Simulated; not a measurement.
# Ge2W: one candidate structure, part 2 of 4

Where does Ge2W go from the start given, tetragonal zirconia type (P4_2/nmc, No. 137)?

DFT PBE, scalar-relativistic, plane waves, PAW.

**3. A loose first relaxation**

input.yaml

```yaml
crystal:
  lattice:
    - [4.0798601667, 0.0, 0.0]
    - [0.0, 4.0798601667, 0.0]
    - [0.0, 0.0, 5.8734284595]
  atoms:
    - { symbol: Ge, position: [0.0, 0.5, 0.203] }
    - { symbol: Ge, position: [0.0, 0.5, 0.703] }
    - { symbol: Ge, position: [0.5, 0.0, 0.297] }
    - { symbol: Ge, position: [0.5, 0.0, 0.797] }
    - { symbol: W, position: [0.0, 0.0, 0.0] }
    - { symbol: W, position: [0.5, 0.5, 0.5] }
basis:
  ecutwfc: 420
kpoints:
  mp_grid: { grid: [4, 4, 4] }
hamiltonian:
  xc: pbe
scf:
  occupations: { method: gaussian, width: 0.1 }
  lower_state_search: "off"
output:
  forces: true
  stress: true
  eigenvalues: true
relax:
  adjacent_minimum: "off"
  f_tol: 0.04
  max_steps: 70
  cell: { stress_tol: 0.4 }
```

Command:

```
dft run input.yaml --threads 1 --pin off --max-ram 2560MiB --backend cpu --events-out ev --progress --plain --runs-dir out
```

What it wrote:

```text
Warning: RAYON_NUM_THREADS=1 ignored (pool sized by the plan → 1); use --threads N
Engine: dft, x86_64-unknown-linux-gnu
Pseudopotentials: kind: paw
Pseudopotential: Ge, paw, valence charge 14, recommended cutoff 420 eV (normal), Ge.paw
Pseudopotential: W, paw, valence charge 14, recommended cutoff 420 eV (normal), W.paw
Functional definition: PBE
  parameter kappa = 0.804
  parameter beta = 0.06672455060314922
  exchange = pbe_x(kappa = kappa, mu = beta*pi^2/3)
  correlation = pbe_c(beta = beta)
Crystal: 6 atoms, lattice volume = 97.765 Å³
Basis set: ecut = 420 eV, 1907 PW (Γ), exchange–correlation on 60×60×80 points (8 copies of the dense FFT grid, shifted against one another)
Bands: 51, of which v1, the nominal top of the filled ones, is band 42 counted from 1 (41 counted from 0)
Symmetry: 16 space group operations
Space group: P42/nmc (ITA 137), of the structure as read, at distance tolerance 4.6e-5 Å
k-points: 18 of 64
Non-local potential: Ge, projectors of the file, l = 0: 2, l = 1: 2, l = 2: 3, l = 3: 1
Non-local potential: W, projectors of the file, l = 0: 3, l = 1: 2, l = 2: 2, l = 3: 1
PAW form: soft (Blöchl's): semilocal exchange-correlation on the pseudo side does not see the compensation charge
PAW one-centre angular grid: Ge, 590 points (default); XC on 64 Gauss nodes
PAW one-centre angular grid: W, 590 points (default); XC on 64 Gauss nodes
Initial density: superposition of atomic densities (neutral atoms: chi_scale 0, normalization atom), corrected by the library's trained network
Initial wavefunctions: pseudopotential atomic-orbital guess
Functional: x = pbe(κ = 0.804, μ = 0.2195149727645171), c = pbe(β = 0.06672455060314922)
SCF iter   1: F=—  HF=-37943.335197 eV  |F-HF|=—  |Δ(HF+E_count)|=         —  Δρ=9.13e-3  dr2=1.43e-1  ethr=1.77e-3  ⟨swp⟩=5.9  Hψ=3689  notcnv=0  defer=5
preconditioner: auto → LDOS  [metal: Δε(μ)=0.019 eV  Ē_g=19.322 eV  σ=0.100 eV  W_gap=0.11  n_scr=36 (ndim 8)  ℏωp=31.0 eV  f_vac=0.017  D(μ)=3.43/eV (n_scr^D=28)  β→1.0]
SCF iter   2: F=—  HF=-37943.311288 eV  |F-HF|=—  |Δ(HF+E_count)|=   2.39e-2  Δρ=3.98e-3  dr2=2.47e-2  ethr=1.71e-4  ⟨swp⟩=2.0  Hψ=1364  notcnv=0  defer=36
SCF iter   3: F=—  HF=-37943.308156 eV  |F-HF|=—  |Δ(HF+E_count)|=   3.13e-3  Δρ=8.06e-4  dr2=8.86e-4  ethr=2.94e-5  ⟨swp⟩=2.0  Hψ=1139  notcnv=0  defer=36
SCF iter   4: F=—  HF=-37943.308055 eV  |F-HF|=—  |Δ(HF+E_count)|=   1.02e-4  Δρ=2.13e-4  dr2=2.70e-5  ethr=1.05e-6  ⟨swp⟩=2.0  Hψ=1499  notcnv=0  defer=36
SCF iter   5: F=—  HF=-37943.308063 eV  |F-HF|=—  |Δ(HF+E_count)|=   7.88e-6  Δρ=4.77e-5  dr2=8.58e-7  ethr=3.21e-8  ⟨swp⟩=2.0  Hψ=1503  notcnv=0  defer=35
SCF iter   6: F=-37943.308064 eV  HF=-37943.308064 eV  |F-HF|=1.28e-7  |Δ(HF+E_count)|=   1.35e-6  Δρ=1.25e-5  dr2=6.20e-8  ethr=1.19e-10  ⟨swp⟩=10.4  Hψ=4211  notcnv=0
SCF 1 converged in 6 iterations: F = -37943.308064 eV  dr2 = 6.20e-8
relax step   1: F+E_penalty+E_count = -37943.30806408 eV  Δ(F+E_penalty+E_count) = +0.000e0 eV  max|allowed force component| = 1.595e0 eV/Å  Δτ_max = 0.0000 Å  P = +33.597 GPa  Ω = 97.765 Å³  (6 SCF iters, dr2 threshold 1.00e-7 eV, accepted)
Crystal: 6 atoms, lattice volume = 111.897 Å³
Basis set: ecut = 420 eV, 2181 PW (Γ), exchange–correlation on 60×60×80 points (8 copies of the dense FFT grid, shifted against one another)
Initial density: handed on by an earlier stage of this run
Initial wavefunctions: those handed on with the density
iter 1 solved again at ethr=7.10e-4 eV; its pass at ethr=3.10e-3 eV (dr2=5.96e-1 eV) is discarded
SCF iter   1: F=—  HF=-37945.226252 eV  |F-HF|=—  |Δ(HF+E_count)|=         —  Δρ=1.56e-2  dr2=5.87e-1  ethr=7.10e-4  ⟨swp⟩=1.2  Hψ=3997  notcnv=0
preconditioner: auto → LDOS  [insulator: Δε(μ)=0.124 eV  Ē_g=18.860 eV  σ=0.100 eV  W_gap=0.57  n_scr=36 (ndim 8)  ℏωp=28.9 eV  f_vac=0.040  D(μ)=4.66/eV (n_scr^D=36)  ε∞_Penn≈3.4  β→1.0]
SCF iter   2: F=—  HF=-37945.130128 eV  |F-HF|=—  |Δ(HF+E_count)|=   9.61e-2  Δρ=6.79e-3  dr2=7.18e-2  ethr=6.98e-4  ⟨swp⟩=2.3  Hψ=1336  notcnv=0
SCF iter   3: F=—  HF=-37945.120494 eV  |F-HF|=—  |Δ(HF+E_count)|=   9.63e-3  Δρ=1.41e-3  dr2=3.35e-3  ethr=8.54e-5  ⟨swp⟩=2.1  Hψ=1405  notcnv=0  defer=21
SCF iter   4: F=—  HF=-37945.120198 eV  |F-HF|=—  |Δ(HF+E_count)|=   2.96e-4  Δρ=4.41e-4  dr2=1.45e-4  ethr=3.99e-6  ⟨swp⟩=2.0  Hψ=1502  notcnv=0  defer=21
SCF iter   5: F=—  HF=-37945.120139 eV  |F-HF|=—  |Δ(HF+E_count)|=   5.88e-5  Δρ=1.35e-4  dr2=1.37e-5  ethr=1.73e-7  ⟨swp⟩=2.0  Hψ=1499  notcnv=0  defer=21
SCF iter   6: F=—  HF=-37945.120142 eV  |F-HF|=—  |Δ(HF+E_count)|=   2.61e-6  Δρ=3.71e-5  dr2=1.07e-6  ethr=1.63e-8  ⟨swp⟩=2.0  Hψ=1502  notcnv=0  defer=21
SCF iter   7: F=-37945.120143 eV  HF=-37945.120143 eV  |F-HF|=2.10e-8  |Δ(HF+E_count)|=   1.42e-6  Δρ=7.35e-6  dr2=4.52e-8  ethr=7.14e-10  ⟨swp⟩=8.9  Hψ=3513  notcnv=0
SCF 2 converged in 7 iterations: F = -37945.120143 eV  dr2 = 4.52e-8
relax step   2: F+E_penalty+E_count = -37945.12014315 eV  Δ(F+E_penalty+E_count) = -1.812e0 eV  max|allowed force component| = 5.811e-1 eV/Å  Δτ_max = 0.0475 Å  P = +5.743 GPa  Ω = 111.897 Å³  energy of the carried Pulay correction = -4.432e-3 eV  (7 SCF iters, dr2 threshold 6.00e-7 eV, accepted)
Crystal: 6 atoms, lattice volume = 114.805 Å³
Basis set: ecut = 420 eV, 2245 PW (Γ), exchange–correlation on 60×60×80 points (8 copies of the dense FFT grid, shifted against one another)
iter 1 solved again at ethr=6.83e-5 eV; its pass at ethr=3.10e-3 eV (dr2=5.74e-2 eV) is discarded
SCF iter   1: F=—  HF=-37945.290844 eV  |F-HF|=—  |Δ(HF+E_count)|=         —  Δρ=6.63e-3  dr2=5.70e-2  ethr=6.83e-5  ⟨swp⟩=1.4  Hψ=3928  notcnv=0
preconditioner: auto → LDOS  [metal: Δε(μ)=0.033 eV  Ē_g=18.652 eV  σ=0.100 eV  W_gap=0.18  n_scr=36 (ndim 8)  ℏωp=28.6 eV  f_vac=0.031  D(μ)=6.44/eV (n_scr^D=58)  β→1.0]
SCF iter   2: F=—  HF=-37945.281925 eV  |F-HF|=—  |Δ(HF+E_count)|=   8.92e-3  Δρ=2.78e-3  dr2=9.13e-3  ethr=6.79e-5  ⟨swp⟩=2.1  Hψ=1665  notcnv=0
SCF iter   3: F=—  HF=-37945.279367 eV  |F-HF|=—  |Δ(HF+E_count)|=   2.56e-3  Δρ=5.60e-4  dr2=5.02e-4  ethr=1.09e-5  ⟨swp⟩=2.1  Hψ=1497  notcnv=0
SCF iter   4: F=—  HF=-37945.279433 eV  |F-HF|=—  |Δ(HF+E_count)|=   6.64e-5  Δρ=1.28e-4  dr2=2.27e-5  ethr=5.98e-7  ⟨swp⟩=2.5  Hψ=1531  notcnv=0
SCF iter   5: F=—  HF=-37945.279432 eV  |F-HF|=—  |Δ(HF+E_count)|=   1.48e-6  Δρ=6.33e-5  dr2=4.98e-6  ethr=2.71e-8  ⟨swp⟩=2.0  Hψ=1538  notcnv=0
SCF iter   6: F=-37945.279430 eV  HF=-37945.279430 eV  |F-HF|=7.90e-8  |Δ(HF+E_count)|=   1.93e-6  Δρ=1.03e-5  dr2=6.40e-8  ethr=7.14e-10  ⟨swp⟩=3.7  Hψ=4160  notcnv=0
SCF 3 converged in 6 iterations: F = -37945.279430 eV  dr2 = 6.40e-8
relax step   3: F+E_penalty+E_count = -37945.27943010 eV  Δ(F+E_penalty+E_count) = -1.593e-1 eV  max|allowed force component| = 3.680e-1 eV/Å  Δτ_max = 0.0505 Å  P = +1.132 GPa  Ω = 114.805 Å³  energy of the carried Pulay correction = -5.271e-3 eV  (6 SCF iters, dr2 threshold 6.00e-7 eV, accepted)
[... from here on, the SCF cycles and remarks between the steps are left out ...]
relax step   4: F+E_penalty+E_count = -37945.38092538 eV  Δ(F+E_penalty+E_count) = -1.015e-1 eV  max|allowed force component| = 1.609e-1 eV/Å  Δτ_max = 0.0880 Å  P = -1.459 GPa  Ω = 116.031 Å³  energy of the carried Pulay correction = -5.618e-3 eV  (7 SCF iters, dr2 threshold 6.00e-7 eV, accepted)
relax step   5: F+E_penalty+E_count = -37945.44179995 eV  Δ(F+E_penalty+E_count) = -6.087e-2 eV  max|allowed force component| = 1.614e-2 eV/Å  Δτ_max = 0.0821 Å  P = +0.395 GPa  Ω = 113.868 Å³  energy of the carried Pulay correction = -5.003e-3 eV  (7 SCF iters, dr2 threshold 6.00e-7 eV, accepted)
relax step   6: F+E_penalty+E_count = -37945.57536357 eV  Δ(F+E_penalty+E_count) = -1.336e-1 eV  max|allowed force component| = 2.700e-1 eV/Å  Δτ_max = 0.0738 Å  P = +1.852 GPa  Ω = 112.407 Å³  energy of the carried Pulay correction = -4.580e-3 eV  (7 SCF iters, dr2 threshold 6.00e-7 eV, accepted)
relax step   7: F+E_penalty+E_count = -37945.98701396 eV  Δ(F+E_penalty+E_count) = -4.117e-1 eV  max|allowed force component| = 3.564e-1 eV/Å  Δτ_max = 0.0101 Å  P = -0.392 GPa  Ω = 112.115 Å³  energy of the carried Pulay correction = -4.495e-3 eV  (7 SCF iters, dr2 threshold 6.00e-7 eV, accepted)
relax step   8: F+E_penalty+E_count = -37946.44611704 eV  Δ(F+E_penalty+E_count) = -4.591e-1 eV  max|allowed force component| = 2.672e-1 eV/Å  Δτ_max = 0.0164 Å  P = -2.447 GPa  Ω = 110.215 Å³  energy of the carried Pulay correction = -3.936e-3 eV  (7 SCF iters, dr2 threshold 6.00e-7 eV, accepted)
relax step   9: F+E_penalty+E_count = -37946.81272524 eV  Δ(F+E_penalty+E_count) = -3.666e-1 eV  max|allowed force component| = 2.263e-3 eV/Å  Δτ_max = 0.0396 Å  P = -2.504 GPa  Ω = 105.282 Å³  energy of the carried Pulay correction = -2.434e-3 eV  (7 SCF iters, dr2 threshold 6.00e-7 eV, accepted)
relax step  10: F+E_penalty+E_count = -37946.82437762 eV  Δ(F+E_penalty+E_count) = -1.165e-2 eV  max|allowed force component| = 3.726e-4 eV/Å  Δτ_max = 0.0004 Å  P = +0.780 GPa  Ω = 103.180 Å³  energy of the carried Pulay correction = -1.772e-3 eV  (6 SCF iters, dr2 threshold 6.00e-7 eV, accepted)
relax step  11: F+E_penalty+E_count = -37946.82538232 eV  Δ(F+E_penalty+E_count) = -1.005e-3 eV  max|allowed force component| = 4.952e-4 eV/Å  Δτ_max = 0.0001 Å  P = +0.008 GPa  Ω = 103.672 Å³  energy of the carried Pulay correction = -1.928e-3 eV  (6 SCF iters, dr2 threshold 6.00e-7 eV, accepted)
relax step  12: F+E_penalty+E_count = -37947.11524155 eV  Δ(F+E_penalty+E_count) = -2.899e-1 eV  max|allowed force component| = 4.954e-4 eV/Å  Δτ_max = 0.0000 Å  P = +3.467 GPa  Ω = 103.672 Å³  stress off target by 9.51e0 GPa  SCF on the basis re-selected at this cell (its energy is not comparable with the rows above)  (8 SCF iters)
relax step  13: F+E_penalty+E_count = -37947.18782773 eV  Δ(F+E_penalty+E_count) = -7.259e-2 eV  max|allowed force component| = 5.173e-3 eV/Å  Δτ_max = 0.0008 Å  P = +1.028 GPa  Ω = 104.718 Å³  energy of the carried Pulay correction = -3.368e-4 eV  (6 SCF iters, dr2 threshold 6.00e-7 eV, accepted)
relax step  14: F+E_penalty+E_count = -37947.20003855 eV  Δ(F+E_penalty+E_count) = -1.221e-2 eV  max|allowed force component| = 1.083e-3 eV/Å  Δτ_max = 0.0006 Å  P = +0.166 GPa  Ω = 104.956 Å³  energy of the carried Pulay correction = -4.200e-4 eV  (6 SCF iters, dr2 threshold 6.00e-7 eV, accepted)
iter 1 solved again at ethr=4.09e-8 eV; its pass at ethr=3.10e-3 eV (dr2=3.44e-5 eV) is discarded
SCF iter   1: F=—  HF=-37947.196434 eV  |F-HF|=—  |Δ(HF+E_count)|=         —  Δρ=8.22e-4  dr2=1.57e-5  ethr=4.09e-8  ⟨swp⟩=3.4  Hψ=5763  notcnv=0
preconditioner: auto → Resta (q_TF=auto, 2.629 Å⁻¹)  ε∞=3.4  [insulator: Δε(μ)=0.142 eV  Ē_g=19.251 eV  σ=0.100 eV  W_gap=0.68  n_scr=38 (ndim 8)  ℏωp=29.9 eV  f_vac=0.001  D(μ)=2.65/eV (n_scr^D=16)  ε∞_Penn≈3.4]
SCF iter   2: F=—  HF=-37947.199474 eV  |F-HF|=—  |Δ(HF+E_count)|=   3.04e-3  Δρ=4.15e-4  dr2=3.88e-6  ethr=1.87e-8  ⟨swp⟩=2.0  Hψ=1141  notcnv=0
SCF iter   3: F=—  HF=-37947.200488 eV  |F-HF|=—  |Δ(HF+E_count)|=   1.01e-3  Δρ=1.76e-5  dr2=2.54e-8  ethr=4.62e-9  ⟨swp⟩=2.0  Hψ=1132  notcnv=0
iter 4 did not close the SCF: its close was put off for the readings that it lacked (scf_convergence_deferred on its scf_iter line)
SCF iter   4: F=-37947.200490 eV  HF=-37947.200490 eV  |F-HF|=2.22e-9  |Δ(HF+E_count)|=   1.70e-6  Δρ=1.37e-6  dr2=2.56e-9  ethr=3.02e-11  ⟨swp⟩=2.0  Hψ=1627  notcnv=0
iter 5 did not close the SCF: its close was put off for the readings that it lacked (scf_convergence_deferred on its scf_iter line)
SCF iter   5: F=-37947.200490 eV  HF=-37947.200490 eV  |F-HF|=5.82e-11  |Δ(HF+E_count)|=   2.43e-9  Δρ=5.77e-7  dr2=5.21e-10  ethr=3.05e-12  ⟨swp⟩=2.0  Hψ=1520  notcnv=0
SCF iter   6: F=-37947.200490 eV  HF=-37947.200490 eV  |F-HF|=7.28e-12  |Δ(HF+E_count)|=  1.02e-10  Δρ=2.78e-7  dr2=1.37e-10  ethr=1.00e-12  ⟨swp⟩=2.4  Hψ=2637  notcnv=0
SCF 15 converged in 6 iterations: F = -37947.200490 eV  dr2 = 1.37e-10
relax step  15: F+E_penalty+E_count = -37947.20048963 eV  Δ(F+E_penalty+E_count) = -4.511e-4 eV  max|allowed force component| = 1.082e-3 eV/Å  Δτ_max = 0.0000 Å  P = +0.160 GPa  Ω = 104.956 Å³  stress off target by 1.87e-1 GPa  SCF on the basis re-selected at this cell (its energy is not comparable with the rows above)  (6 SCF iters)
basis re-selected at this cell: Δ(F+E_penalty+E_count) = -4.511e-4 eV, ΔP = -0.006 GPa vs the last step (what re-selecting the basis moved, of the pressure what is left beyond the Pulay correction that the steps carried, after the strain that the cell walked since its last selection, with what the two solves' SCF thresholds leave and, on support functions, any second-order correction that the steps lacked; it is no measure of the basis error at this ecutwfc). This SCF's stress stands 1.87e-1 GPa from its target on what of the cell is left free (relax.cell.stress_tol is 4.00e-1 GPa) and its largest allowed force component is 1.08e-3 eV/Å (relax.f_tol is 4.00e-2 eV/Å): within both
SCF converged after 6 iterations
Free energy (F): -37947.200490 eV
Harris-Foulkes:  -37947.200490 eV  (|F-HF|=7.28e-12)
Internal energy: -37947.187250 eV  (E = F + TS)
E sigma→0 (E₀):  -37947.193870 eV
Entropy (-TS):   -0.013239 eV (-2.207 meV/atom)
Fermi energy:    14.728827 eV
--- Per-component energies (eV) ---
  E_band       = -643.621619
  E_kinetic    = 1349.223100
  E_local      = -10302.896846  (includes V_loc(G=0)·N_el)
  E_nonlocal   = 1681.148471
  E_hartree    = 4436.990637
  E_xc         = -836.538887
  E_vxc        = -737.023052  (∫ρ·V_xc dr)
  E_paw        = -25208.476424  (= ΣΔE_a)
  E_vpaw       = -1508.056214  (= ΣTr[D̂ρ^β])
  E_aug_tail   = 0.000857  (compensation charges beyond the density's cutoff)
  E_ewald      = -9066.638159
  E_smearing   = -0.013239  (= −TS)
  E_closure    = 0.000000  (closes the sum)
  Σ components = -37947.200490   (vs F -37947.200490, Δ=0.00e0)
--- Forces (eV/Å), atoms counted from 1 ---
  atom   1  Ge     0.00000000     0.00000000    -0.00108223
  atom   2  Ge     0.00000000     0.00000000    -0.00108223
  atom   3  Ge     0.00000000     0.00000000     0.00108223
  atom   4  Ge     0.00000000     0.00000000     0.00108223
  atom   5  W      0.00000000     0.00000000     0.00000000
  atom   6  W      0.00000000     0.00000000    -0.00000000
  max |Σ_I F_I| component: 3.47e-18 eV/Å
--- Stress (GPa, compression-positive) ---
        0.145968       0.000000       0.000000
        0.000000       0.145968       0.000000
        0.000000       0.000000       0.187047
  P = ⅓ Tr σ = 0.1597 GPa (1.597 kbar)
--- Band table (eV; the first three rows and the last of 18) ---
  k-point 0: bands = ["-59.2970", "-59.2969", "-23.6379", "-23.6275", "-23.5307", "-23.5307", "-23.5306", "-23.5306", "-10.3385", "-10.3375", "-10.2364", "-10.2219", "-10.0868", "-10.0772", "-10.0746", "-10.0746", "-10.0614", "-10.0614", "-10.0022", "-10.0019", "-9.9685", "-9.9685", "-9.9642", "-9.9642", "-9.9153", "-9.9036", "-9.8949", "-9.8949", "1.2815", "2.5978", "7.6402", "9.3350", "10.4324", "10.4324", "11.3896", "11.8769", "12.1625", "12.1625", "12.3810", "12.7528", "12.9859", "13.9043", "13.9043", "15.3169", "15.4732", "17.4179", "18.6643", "18.9996", "18.9996", "19.0870", "19.6711"]
  k-point 1: bands = ["-59.2970", "-59.2969", "-23.6364", "-23.6291", "-23.5306", "-23.5306", "-23.5306", "-23.5306", "-10.3384", "-10.3377", "-10.2343", "-10.2240", "-10.0854", "-10.0786", "-10.0727", "-10.0727", "-10.0634", "-10.0634", "-10.0021", "-10.0019", "-9.9677", "-9.9677", "-9.9647", "-9.9647", "-9.9136", "-9.9053", "-9.8949", "-9.8949", "1.4292", "2.3382", "8.1731", "9.4770", "10.5813", "10.5813", "10.6065", "11.0523", "11.6757", "11.6757", "12.9352", "13.1255", "13.4690", "14.6618", "14.6618", "15.3390", "15.4495", "16.1450", "17.8040", "17.8040", "18.2886", "20.0272", "20.3883"]
  k-point 2: bands = ["-59.2970", "-59.2970", "-23.6327", "-23.6327", "-23.5306", "-23.5306", "-23.5306", "-23.5306", "-10.3380", "-10.3380", "-10.2292", "-10.2292", "-10.0820", "-10.0820", "-10.0682", "-10.0682", "-10.0682", "-10.0682", "-10.0020", "-10.0020", "-9.9661", "-9.9661", "-9.9661", "-9.9661", "-9.9095", "-9.9095", "-9.8949", "-9.8949", "1.8328", "1.8328", "9.4648", "9.4648", "9.9028", "9.9028", "11.0164", "11.0164", "11.0167", "11.0167", "13.4419", "13.4419", "14.4483", "14.4483", "15.3933", "15.3933", "16.1185", "16.1185", "16.1197", "16.1197", "18.9191", "18.9191", "22.0701"]
  k-point 17: bands = ["-59.2953", "-59.2953", "-23.6234", "-23.6234", "-23.5694", "-23.5694", "-23.5694", "-23.5694", "-10.2028", "-10.2028", "-10.2028", "-10.2028", "-10.0941", "-10.0941", "-10.0941", "-10.0941", "-10.0896", "-10.0896", "-10.0740", "-10.0740", "-9.9577", "-9.9577", "-9.9563", "-9.9563", "-9.9142", "-9.9142", "-9.9142", "-9.9142", "6.0787", "6.0787", "6.0787", "6.0787", "7.9154", "7.9154", "8.7029", "8.7029", "12.1545", "12.1545", "12.1545", "12.1545", "13.9367", "13.9367", "15.8116", "15.8116", "16.3179", "16.3179", "17.8603", "17.8603", "18.9809", "18.9809", "18.9809"]
--- Relaxed structure (13 steps of the walk, 13 accepted, 2 SCFs on fresh bases) ---
  F+E_penalty+E_count = -37947.20048963 eV   max|allowed force component| = 1.082e-3 eV/Å   (the final SCF, on the basis selected at the relaxed cell)
  cell:  # Å, volume = 104.9560 Å³
    - [3.687029538670912, 3.0701824802158796e-33, 0.0]
    - [2.8143339401978896e-33, 3.687029538670912, 0.0]
    - [0.0, 0.0, 7.720654009556771]
  atoms:
    - { symbol: Ge, position: [-1.39711907774472e-34, 0.5, 0.25002950897662446] }
    - { symbol: Ge, position: [1.1125321296603497e-35, 0.5, 0.7500295089766242] }
    - { symbol: Ge, position: [0.5, -2.2250642593206652e-35, 0.24997049102337546] }
    - { symbol: Ge, position: [0.5, 6.183465869824859e-35, 0.7499704910233754] }
    - { symbol: W, position: [3.509700806829018e-35, -3.700244983732169e-35, -6.9222910857873195e-19] }
    - { symbol: W, position: [0.5, 0.5, 0.49999999999999994] }
```

It took 55 s on 1 thread of Intel Xeon 6975P-C (Granite Rapids), shared host; peak memory 0.47 GiB.

Relaxation path:

```
step  energy from step 1 (eV/cell)  largest force component (eV/Å)  pressure (GPa)  volume (Å³)
   1                        0.0000                          1.5947           33.60        97.76
   2                       -1.8121                          0.5811            5.74       111.90
   3                       -1.9714                          0.3680            1.13       114.81
   4                       -2.0729                          0.1609           -1.46       116.03
   5                       -2.1337                          0.0161            0.40       113.87
   6                       -2.2673                          0.2700            1.85       112.41
   7                       -2.6790                          0.3564           -0.39       112.12
   8                       -3.1381                          0.2672           -2.45       110.21
   9                       -3.5047                          0.0023           -2.50       105.28
  10                       -3.5163                          0.0004            0.78       103.18
  11                       -3.5173                          0.0005            0.01       103.67
  12                       -3.8072                          0.0005            3.47       103.67
  13                       -3.8798                          0.0052            1.03       104.72
  14                       -3.8920                          0.0011            0.17       104.96
  15                       -3.8924                          0.0011            0.16       104.96
```

Step 1 is the start. Steps 12, 15 each repeat the geometry before them on a plane-wave basis chosen anew, so the energy can jump there without any move.

|  | before | after | change |
| --- | --- | --- | --- |
| a (Å) | 4.080 | 3.687 | -9.6 % |
| b (Å) | 4.080 | 3.687 | -9.6 % |
| c (Å) | 5.873 | 7.721 | +31.5 % |
| volume (Å³/atom) | 16.29 | 17.49 | +7.4 % |
| shortest distance (Å) | 2.363 | 2.607 | +10.3 % |
| space group (0.01 Å) | P4_2/nmc | I4/mmm | changed |

(Part 2 of 4 ends here.)
